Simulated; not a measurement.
# Hf3ZrTe8: a closer look at a trial structure, part 2 of 2

Aim: for this structure of Hf3ZrTe8, see whether it has a gap, which orbitals make up the states near it and how charge is shared and repeat the electronic structure at other levels of theory.

DFT PBE, scalar-relativistic, plane waves, PAW. The steps go on from the part before.

## 3. The same geometry with LDA

Input file input.yaml:

```yaml
crystal:
  lattice:
    - [9.9441042, 0.0, 0.0]
    - [0.0, 3.9691638, 0.0]
    - [-0.3750446, 0.0, 9.9440837]
  atoms:
    - { symbol: Zr, position: [0.5, 0.5, 0.5] }
    - { symbol: Hf, position: [0.749441, 0.0, 0.749248] }
    - { symbol: Hf, position: [0.0, 0.5, 0.0] }
    - { symbol: Hf, position: [0.250559, 0.0, 0.250752] }
    - { symbol: Te, position: [0.792863, 0.0, 0.039806] }
    - { symbol: Te, position: [0.042756, 0.5, 0.289802] }
    - { symbol: Te, position: [0.290186, 0.0, 0.540104] }
    - { symbol: Te, position: [0.543036, 0.5, 0.791696] }
    - { symbol: Te, position: [0.456964, 0.5, 0.208304] }
    - { symbol: Te, position: [0.709814, 0.0, 0.459896] }
    - { symbol: Te, position: [0.957244, 0.5, 0.710198] }
    - { symbol: Te, position: [0.207137, 0.0, 0.960194] }
basis:
  ecutwfc: 420
kpoints:
  mp_grid: { grid: [4, 10, 4] }
  band_path:
    path:
      - [0.0, 0.0, 0.0]
      - [0.0, 0.5, 0.0]
      - [0.0, 0.5, 0.5]
      - [0.0, 0.0, 0.5]
      - [0.0, 0.0, 0.0]
      - [-0.5, 0.0, 0.5]
      - [-0.5, 0.5, 0.5]
      - [0.0, 0.5, 0.0]
      - [-0.5, 0.5, 0.0]
      - [-0.5, 0.0, 0.0]
      - [0.0, 0.0, 0.0]
    npoints: 10
hamiltonian:
  xc: lda
scf:
  occupations: { method: gaussian, width: 0.1 }
  n_extra_bands: 30
output:
  forces: true
  stress: true
  eigenvalues: true
  populations: true
  dos: { projected: true, de: 0.02, nscf_kmesh: { grid: [5, 12, 5] } }
  bader: false
  write_density: true
  write_potential: true
  elf: true
  volumetric_format: npy
```

Run with:

```console
> dft run input.yaml --threads 4 --pin off --max-ram 8192MiB --backend cpu --events-out ev --progress --plain --runs-dir out
```

The program printed:

```text
Warning: RAYON_NUM_THREADS=4 ignored (pool sized by the plan → 4); use --threads N
scf.n_extra_bands = 30 over 109 filled bands (N_el = 218.0): the run solves 139 bands
Engine: dft, aarch64-unknown-linux-gnu
Pseudopotentials: kind: paw
Pseudopotential: Zr, paw, valence charge 12, recommended cutoff 420 eV (normal), Zr.paw
Pseudopotential: Hf, paw, valence charge 26, recommended cutoff 420 eV (normal), Hf.paw
Pseudopotential: Te, paw, valence charge 16, recommended cutoff 420 eV (normal), Te.paw
Functional definition: SPW92
  exchange = slater_x
  correlation = pw_c
Crystal: 12 atoms, lattice volume = 392.491 Å³
Basis set: ecut = 420 eV, 7677 PW (Γ)
Bands: 139, of which v1, the nominal top of the filled ones, is band 109 counted from 1 (108 counted from 0)
Symmetry: 4 space group operations
Space group: P2/m (ITA 10), of the structure as read, at distance tolerance 7.3e-5 Å
k-points: 60 of 160
Non-local potential: Zr, projectors of the file, l = 0: 3, l = 1: 2, l = 2: 2, l = 3: 2
Non-local potential: Hf, projectors of the file, l = 0: 3, l = 1: 2, l = 2: 2, l = 3: 3
Non-local potential: Te, projectors of the file, l = 0: 2, l = 1: 2, l = 2: 2, l = 3: 2
PAW form: soft (Blöchl's): semilocal exchange-correlation on the pseudo side does not see the compensation charge
PAW frozen core: Zr, regenerated for the run's functional, and the local potential with it (the file was generated under x = pbe(κ = 0.804, μ = 0.2195149727645171), c = pbe(β = 0.06672455060314922))
PAW frozen core: Hf, regenerated for the run's functional, and the local potential with it (the file was generated under x = pbe(κ = 0.804, μ = 0.2195149727645171), c = pbe(β = 0.06672455060314922))
PAW frozen core: Te, regenerated for the run's functional, and the local potential with it (the file was generated under x = pbe(κ = 0.804, μ = 0.2195149727645171), c = pbe(β = 0.06672455060314922))
PAW one-centre angular grid: Zr, 590 points (default); XC on 64 Gauss nodes
PAW one-centre angular grid: Hf, 590 points (default); XC on 64 Gauss nodes
PAW one-centre angular grid: Te, 590 points (default); XC on 64 Gauss nodes
Initial density: superposition of atomic densities (neutral atoms: chi_scale 0, normalization atom), corrected by the library's trained network
Initial wavefunctions: pseudopotential atomic-orbital guess
Functional: x = slater, c = lda
SCF iter   1: F=—  HF=-105134.986359 eV  |F-HF|=—  |Δ(HF+E_count)|=         —  Δρ=4.59e-3  dr2=8.71e-2  ethr=1.77e-3  ⟨swp⟩=5.8  Hψ=29712  notcnv=0  defer=191
preconditioner: auto → LDOS  [metal: Δε(μ)=0.018 eV  Ē_g=11.403 eV  σ=0.100 eV  W_gap=0.10  n_scr=102 (ndim 8)  ℏωp=19.3 eV  f_vac=0.104  D(μ)=2.90/eV (n_scr^D=8)  β→1.0]
SCF iter   2: F=—  HF=-105134.983129 eV  |F-HF|=—  |Δ(HF+E_count)|=   3.23e-3  Δρ=2.06e-3  dr2=5.92e-2  ethr=3.99e-5  ⟨swp⟩=2.0  Hψ=16090  notcnv=0  defer=644
SCF iter   3: F=—  HF=-105134.972920 eV  |F-HF|=—  |Δ(HF+E_count)|=   1.02e-2  Δρ=9.84e-4  dr2=1.70e-2  ethr=2.72e-5  ⟨swp⟩=2.0  Hψ=12789  notcnv=0  defer=644
SCF iter   4: F=—  HF=-105134.969958 eV  |F-HF|=—  |Δ(HF+E_count)|=   2.96e-3  Δρ=2.62e-4  dr2=6.52e-4  ethr=7.82e-6  ⟨swp⟩=2.0  Hψ=8403  notcnv=0  defer=644
SCF iter   5: F=—  HF=-105134.969805 eV  |F-HF|=—  |Δ(HF+E_count)|=   1.53e-4  Δρ=6.78e-5  dr2=3.65e-5  ethr=2.99e-7  ⟨swp⟩=2.0  Hψ=11464  notcnv=0  defer=644
SCF iter   6: F=—  HF=-105134.970050 eV  |F-HF|=—  |Δ(HF+E_count)|=   2.45e-4  Δρ=1.70e-5  dr2=7.31e-7  ethr=1.67e-8  ⟨swp⟩=2.0  Hψ=14102  notcnv=0  defer=264
SCF iter   7: F=-105134.970050 eV  HF=-105134.970050 eV  |F-HF|=3.04e-8  |Δ(HF+E_count)|=   9.34e-8  Δρ=6.08e-6  dr2=9.86e-8  ethr=4.59e-11  ⟨swp⟩=15.5  Hψ=67515  notcnv=0
SCF 1 converged in 7 iterations: F = -105134.970050 eV  dr2 = 9.86e-8
  Residual-converged pass: ⟨swp⟩=1.0  Hψ=8582  notcnv=0  max |occ|·‖R‖ = 7.0e-9 eV (tolerance 1.0e-8 eV)  dr2=9.86e-8  dr2_onsite=1.52e-8  max |Δocc| = 6.5e-11
NSCF: frozen V_eff on 101 k-points
NSCF: frozen V_eff on 91 k-points
SCF converged after 7 iterations
Free energy (F): -105134.970050 eV
Harris-Foulkes:  -105134.970050 eV  (|F-HF|=3.04e-8)
Internal energy: -105134.956231 eV  (E = F + TS)
E sigma→0 (E₀):  -105134.963140 eV
Entropy (-TS):   -0.013819 eV (-1.152 meV/atom)
Fermi energy:    9.349001 eV
--- Per-component energies (eV) ---
  E_band       = -2900.076690
  E_kinetic    = 3044.193943
  E_local      = -36936.525317  (includes V_loc(G=0)·N_el)
  E_nonlocal   = -6052.325428
  E_hartree    = 18879.703259
  E_xc         = -2037.945639
  E_vxc        = -1821.761180  (∫ρ·V_xc dr)
  E_paw        = -58984.221380  (= ΣΔE_a)
  E_vpaw       = 1106.922057  (= ΣTr[D̂ρ^β])
  E_aug_tail   = -0.001615  (compensation charges beyond the density's cutoff)
  E_ewald      = -23061.005471
  E_core_change = 13.171418  (= ΣΔE_core)
  E_smearing   = -0.013819  (= −TS)
  E_closure    = 0.000000  (closes the sum)
  Σ components = -105134.970050   (vs F -105134.970050, Δ=0.00e0)
--- Forces (eV/Å), atoms counted from 1 ---
  atom   1  Zr     0.00000000     0.00000000     0.00000000
  atom   2  Hf    -0.00079849     0.00000000    -0.00281292
  atom   3  Hf     0.00000000     0.00000000     0.00000000
  atom   4  Hf     0.00079849     0.00000000     0.00281292
  atom   5  Te     0.30824015     0.00000000    -0.29175078
  atom   6  Te     0.30610760     0.00000000    -0.29222015
  atom   7  Te     0.26335481     0.00000000    -0.29168385
  atom   8  Te     0.31367378     0.00000000    -0.26368268
  atom   9  Te    -0.31367378     0.00000000     0.26368268
  atom  10  Te    -0.26335481     0.00000000     0.29168385
  atom  11  Te    -0.30610760     0.00000000     0.29222015
  atom  12  Te    -0.30824015     0.00000000     0.29175078
  max |Σ_I F_I| component: 1.11e-16 eV/Å
--- Stress (GPa, compression-positive) ---
       -4.195076       0.000000       0.018564
        0.000000      -4.177140       0.000000
        0.018564       0.000000      -4.199661
  P = ⅓ Tr σ = -4.1906 GPa (-41.906 kbar)
--- Band table (eV; the first three rows and the last of 60) ---
  k-point 0: bands = ["-53.5134", "-53.5029", "-53.5028", "-40.2040", "-26.8753", "-26.8748", "-26.8741", "-26.8737", "-26.8736", "-26.8727", "-26.8721", "-26.8715", "-26.8710", "-26.8702", "-26.8700", "-26.8699", "-26.8690", "-26.8689", "-26.8665", "-26.8648", "-26.8560", "-26.8559", "-26.8558", "-26.8553", "-26.8550", "-26.8547", "-26.8546", "-26.8545", "-26.8542", "-26.8539", "-26.8537", "-26.8537", "-26.8520", "-26.8515", "-26.8505", "-26.8499", "-26.8457", "-26.8449", "-26.8442", "-26.8441", "-26.8435", "-26.8433", "-26.8409", "-26.8406", "-22.1694", "-22.1379", "-22.1236", "-22.1197", "-22.1134", "-22.1110", "-22.1109", "-22.0973", "-22.0936", "-18.2777", "-18.2409", "-18.2302", "-3.5626", "-3.5515", "-3.5509", "-3.5487", "-3.5377", "-3.5374", "-3.5368", "-3.5335", "-3.5298", "-3.5287", "-3.5271", "-3.5225", "-3.5208", "-3.5196", "-3.5190", "-3.5186", "-3.5186", "-3.5185", "-3.5164", "-3.5113", "-3.5111", "-2.6133", "-1.9254", "-1.8362", "-1.5256", "-1.5078", "-1.4481", "-1.3067", "-1.1438", "4.4645", "4.5976", "5.6905", "5.8306", "5.9320", "5.9922", "6.0212", "6.8065", "6.9608", "6.9785", "7.1257", "7.2925", "7.3331", "7.3571", "7.4305", "7.4382", "7.9986", "8.0517", "8.2865", "8.5669", "8.6053", "9.0684", "9.4199", "9.6984", "9.7650", "9.7845", "9.7988", "10.0656", "10.1919", "10.1921", "11.2219", "11.4175", "11.4789", "11.6220", "11.6751", "11.7734", "12.3617", "12.5983", "12.6282", "12.9247", "13.2233", "13.2455", "13.2982", "13.3455", "13.7994", "13.8861", "14.0674", "14.2686", "14.5088", "15.0696", "15.1344", "15.1903", "16.1717", "16.4063"]
  k-point 1: bands = ["-53.5134", "-53.5029", "-53.5028", "-40.2040", "-26.8753", "-26.8747", "-26.8741", "-26.8738", "-26.8738", "-26.8726", "-26.8722", "-26.8715", "-26.8709", "-26.8703", "-26.8700", "-26.8698", "-26.8689", "-26.8689", "-26.8665", "-26.8648", "-26.8560", "-26.8559", "-26.8559", "-26.8554", "-26.8549", "-26.8546", "-26.8545", "-26.8544", "-26.8542", "-26.8539", "-26.8538", "-26.8535", "-26.8520", "-26.8516", "-26.8505", "-26.8499", "-26.8457", "-26.8449", "-26.8444", "-26.8442", "-26.8435", "-26.8431", "-26.8409", "-26.8406", "-22.1694", "-22.1380", "-22.1236", "-22.1197", "-22.1134", "-22.1110", "-22.1109", "-22.0973", "-22.0936", "-18.2777", "-18.2409", "-18.2302", "-3.5627", "-3.5514", "-3.5510", "-3.5487", "-3.5376", "-3.5374", "-3.5368", "-3.5336", "-3.5298", "-3.5287", "-3.5269", "-3.5226", "-3.5208", "-3.5195", "-3.5190", "-3.5186", "-3.5185", "-3.5185", "-3.5166", "-3.5113", "-3.5111", "-2.5560", "-2.1383", "-1.6504", "-1.5560", "-1.4777", "-1.4080", "-1.3391", "-1.1922", "4.6155", "4.7391", "5.4571", "5.6155", "5.7796", "5.9569", "6.3663", "6.7901", "6.8384", "7.1693", "7.2171", "7.3056", "7.3683", "7.3984", "7.4295", "7.4574", "7.7079", "8.2564", "8.3041", "8.4470", "8.7776", "8.8276", "9.1970", "9.4452", "9.5330", "9.5868", "9.9524", "10.1876", "10.4512", "10.5061", "11.1161", "11.3662", "11.4265", "11.5669", "11.6068", "11.7652", "12.3279", "12.6992", "12.9134", "13.0188", "13.2235", "13.2969", "13.3324", "13.7180", "13.7838", "14.0567", "14.3356", "14.3786", "14.6928", "14.8834", "15.0287", "15.3347", "15.8398", "15.9521"]
  k-point 2: bands = ["-53.5134", "-53.5029", "-53.5028", "-40.2040", "-26.8754", "-26.8747", "-26.8742", "-26.8739", "-26.8739", "-26.8726", "-26.8723", "-26.8714", "-26.8708", "-26.8704", "-26.8699", "-26.8697", "-26.8689", "-26.8689", "-26.8665", "-26.8648", "-26.8560", "-26.8559", "-26.8559", "-26.8554", "-26.8548", "-26.8546", "-26.8544", "-26.8544", "-26.8543", "-26.8541", "-26.8538", "-26.8534", "-26.8520", "-26.8516", "-26.8505", "-26.8499", "-26.8456", "-26.8449", "-26.8446", "-26.8442", "-26.8435", "-26.8429", "-26.8409", "-26.8406", "-22.1694", "-22.1381", "-22.1236", "-22.1196", "-22.1134", "-22.1109", "-22.1109", "-22.0973", "-22.0936", "-18.2777", "-18.2409", "-18.2302", "-3.5627", "-3.5514", "-3.5510", "-3.5487", "-3.5376", "-3.5374", "-3.5368", "-3.5337", "-3.5298", "-3.5287", "-3.5268", "-3.5228", "-3.5208", "-3.5195", "-3.5190", "-3.5186", "-3.5185", "-3.5185", "-3.5168", "-3.5113", "-3.5111", "-2.4355", "-2.3291", "-1.5408", "-1.5189", "-1.4832", "-1.4356", "-1.2958", "-1.2895", "4.9909", "5.0102", "5.0106", "5.2867", "5.8110", "5.8373", "6.7959", "6.7982", "6.8533", "6.8689", "7.3430", "7.3466", "7.3650", "7.3777", "7.3961", "7.4000", "8.1610", "8.2125", "8.3317", "8.3918", "8.5415", "8.5431", "9.1557", "9.1611", "9.4702", "9.5422", "10.0817", "10.1665", "10.7292", "10.9205", "10.9379", "11.1493", "11.4332", "11.4792", "11.5586", "11.5905", "12.5681", "12.7982", "12.9088", "13.1862", "13.2691", "13.4401", "13.4447", "13.5923", "14.1296", "14.3601", "14.6484", "14.6780", "14.7850", "14.8342", "14.9642", "15.1279", "15.4443", "15.4771"]
  k-point 59: bands = ["-53.5126", "-53.5021", "-53.5021", "-40.2012", "-26.8760", "-26.8754", "-26.8754", "-26.8718", "-26.8717", "-26.8711", "-26.8711", "-26.8709", "-26.8705", "-26.8688", "-26.8686", "-26.8672", "-26.8670", "-26.8666", "-26.8662", "-26.8649", "-26.8573", "-26.8566", "-26.8562", "-26.8560", "-26.8557", "-26.8552", "-26.8550", "-26.8546", "-26.8544", "-26.8533", "-26.8530", "-26.8530", "-26.8530", "-26.8520", "-26.8495", "-26.8486", "-26.8434", "-26.8434", "-26.8432", "-26.8431", "-26.8429", "-26.8428", "-26.8401", "-26.8397", "-22.1764", "-22.1724", "-22.1626", "-22.1352", "-22.1317", "-22.1258", "-22.0966", "-22.0867", "-22.0866", "-18.3050", "-18.2704", "-18.2239", "-3.5579", "-3.5523", "-3.5476", "-3.5475", "-3.5423", "-3.5422", "-3.5346", "-3.5327", "-3.5313", "-3.5292", "-3.5230", "-3.5218", "-3.5217", "-3.5210", "-3.5190", "-3.5186", "-3.5179", "-3.5176", "-3.5152", "-3.5118", "-3.5116", "-1.3135", "-1.3071", "-1.2362", "-1.2289", "-1.2246", "-1.2123", "-1.1382", "-1.1169", "4.4594", "4.5739", "5.0970", "5.3206", "5.6231", "5.6480", "5.9825", "6.0215", "6.6357", "6.6611", "6.7726", "6.8092", "6.9367", "6.9716", "7.1343", "7.1641", "7.2547", "7.2637", "7.2669", "7.2771", "7.5935", "7.6330", "8.2493", "8.2695", "9.3938", "9.4431", "10.5611", "10.6584", "10.6859", "10.7794", "11.4109", "11.6118", "11.7327", "11.7493", "11.7541", "11.7739", "12.4942", "12.5515", "12.7143", "12.7148", "13.5269", "13.7266", "13.8229", "13.8828", "14.0287", "14.0729", "14.7790", "14.9064", "14.9742", "15.1905", "15.3450", "15.4767", "15.4818", "15.7124"]
--- Löwdin populations: 12 sites ---
  site symbol       q [e]
     0     Zr     11.5388
     1     Hf     25.6044
     2     Hf     25.5948
     3     Hf     25.6044
     4     Te     16.1249
     5     Te     16.1230
     6     Te     16.1448
     7     Te     16.1355
     8     Te     16.1355
     9     Te     16.1448
    10     Te     16.1230
    11     Te     16.1249
  spilling = 0.002759 (of n_electrons = 218.000000)
```

Wall time 6.7 min (4 threads of Arm Neoverse N1, shared host); peak memory 3.9 GiB.

By site:

| atom | Löwdin electrons |
| --- | --- |
| Zr1 | 11.54 |
| Hf2 | 25.60 |
| Hf3 | 25.59 |
| Hf4 | 25.60 |
| Te5 | 16.12 |
| Te6 | 16.12 |
| Te7 | 16.14 |
| Te8 | 16.14 |
| Te9 | 16.14 |
| Te10 | 16.14 |
| Te11 | 16.12 |
| Te12 | 16.12 |

The Löwdin counts miss 0.60 of the 218 electrons, which the atomic orbitals do not span, so they are no charges.

From bands.tsv, the levels nearest the Fermi level at the path's corners, in eV from the Fermi level:

| point | band 106 | band 107 | band 108 | band 109 | band 110 | band 111 | band 112 | band 113 |
| --- | --- | --- | --- | --- | --- | --- | --- | --- |
| Γ | -0.74 | -0.28 | 0.07 | 0.35 | 0.42 | 0.44 | 0.45 | 0.72 |
| Z | -1.28 | -1.27 | -0.88 | -0.86 | -0.14 | -0.13 | 1.23 | 1.39 |
| D | -1.78 | -1.77 | -1.74 | -1.71 | 0.65 | 0.66 | 0.81 | 0.83 |
| B | -0.81 | -0.81 | -0.19 | -0.19 | 0.12 | 0.19 | 0.73 | 0.82 |
| Γ | -0.74 | -0.28 | 0.07 | 0.35 | 0.42 | 0.44 | 0.45 | 0.72 |
| A | -0.76 | -0.75 | -0.14 | 0.31 | 0.33 | 0.33 | 0.41 | 0.83 |
| E | -1.75 | -1.72 | -1.10 | -1.08 | 0.04 | 0.09 | 1.21 | 1.31 |
| Z | -1.28 | -1.27 | -0.88 | -0.86 | -0.14 | -0.13 | 1.23 | 1.39 |
| C2 | -1.54 | -1.53 | -1.51 | -1.47 | 0.49 | 0.53 | 0.65 | 0.66 |
| Y2 | -0.87 | -0.86 | -0.29 | -0.29 | -0.05 | 0.03 | 0.75 | 0.84 |
| Γ | -0.74 | -0.28 | 0.07 | 0.35 | 0.42 | 0.44 | 0.45 | 0.72 |

States per cell in windows of 1 eV, from dos.tsv and pdos.tsv (zero at the Fermi level):

| from | to | total | Zr 4d | Hf 6s | Hf 5d | Te 5p |
| --- | --- | --- | --- | --- | --- | --- |
| -5 | -4 | 5.56 | 0.19 | 0.80 | 0.70 | 3.46 |
| -4 | -3 | 10.06 | 0.43 | 0.25 | 1.31 | 7.45 |
| -3 | -2 | 15.94 | 1.19 | 0.11 | 3.43 | 10.62 |
| -2 | -1 | 12.57 | 0.63 | 0.06 | 1.80 | 9.57 |
| -1 | 0 | 3.83 | 0.25 | 0.01 | 0.57 | 2.88 |
| 0 | 1 | 6.45 | 1.56 | 0.08 | 3.23 | 1.32 |
| 1 | 2 | 8.81 | 1.96 | 0.09 | 4.30 | 2.16 |
| 2 | 3 | 9.42 | 1.35 | 0.44 | 6.03 | 1.24 |
| 3 | 4 | 11.69 | 1.44 | 0.47 | 3.88 | 3.71 |
| 4 | 5 | 7.56 | 0.29 | 0.76 | 1.79 | 1.91 |
| 5 | 6 | 8.98 | 0.14 | 1.03 | 0.78 | 1.42 |

Below -5 eV lie 170 or so more states.

Density in a lattice plane of the grid's cell (edges 9.94 and 9.95 Å, at 0.500 of the third edge), which holds Zr and Hf and Te.

Ten even steps from ' ' (0.01 e/Å³) to '@' (35.50 e/Å³):
```
--..                                          ..
                                                
                          ..                    
                        ::==::                  
..                      ..::..              ..::
::                                          ::==
                                              ..
                                                
                        ..                      
                      ..  ..                    
                        ..                      
                                                
  ..                                            
::==::                                          
..::..              ..::..                      
                    ::==::                      
                      ..                        
                                                
--..                                          ..
@@==                                          ==
```
Columns run along the first of these edges and rows up along the second, over one cell in 24 and 20 even steps from the bottom left corner. Atoms in the plane (fractional): Zr at (0.50, 0.50), Hf at (0.00, 0.00), Te at (0.04, 0.29), Te at (0.54, 0.79), Te at (0.46, 0.21), Te at (0.96, 0.71).

ELF in the same plane.

Ten even steps from '0' (0.00) to '9' (0.84):
```
982121100013665300011039
310111000169877741001112
653100000497524674113567
677200001686000476236655
268500001586202575357520
068610000278655663267400
579400000135666531147643
896100011102531110014777
531000122149894011000256
000000122177077122100000
565200011049894122100013
877741001113520111000169
534674113566653100000497
000476236655687200001686
202575357520268510000586
655663267400068610000277
676531147642579400000135
321110014777896100011101
993011000356631000112128
996121100000000000112169
```
Columns run along the first of these edges and rows up along the second, over one cell in 24 and 20 even steps from the bottom left corner. Atoms in the plane (fractional): Zr at (0.50, 0.50), Hf at (0.00, 0.00), Te at (0.04, 0.29), Te at (0.54, 0.79), Te at (0.46, 0.21), Te at (0.96, 0.71).

Both are smooth fields of the valence electrons: close to the nuclei they are not physical.

The highest ELF values outside the cores: 0.79 beside Te, off the lines to its neighbours, 1.4 Å from Te; 0.71 on the Te–Hf line, 1.3 Å from Te.

## 4. Comparison of the levels of theory

| level | gap (eV) | pressure (GPa) | CPU time | against the first |
| --- | --- | --- | --- | --- |
| PBE | 0.00 | 0.0 | 26 min | × 1 |
| LDA | 0.00 | -4.2 | 27 min | × 1 |

All at the geometry relaxed with the first.

## 5. Outcome

What follows sums up all 2 parts.

```
                       quantity                 value
                            gap          none (metal)
      states at the Fermi level  1.86 per eV per cell
                      gap (LDA)          none (metal)
states at the Fermi level (LDA)  2.27 per eV per cell
```

**Reading.** There is no gap at this level. Of the projected weight within 0.25 eV of the Fermi level, the largest part is Hf 5d (38 %) and Te 5p (38 %). All levels find a metal. At this fixed cell LDA gives -4.2 GPa, so it would relax to a smaller volume. Spin-orbit coupling is left out, which matters for the bands of Hf, Te.
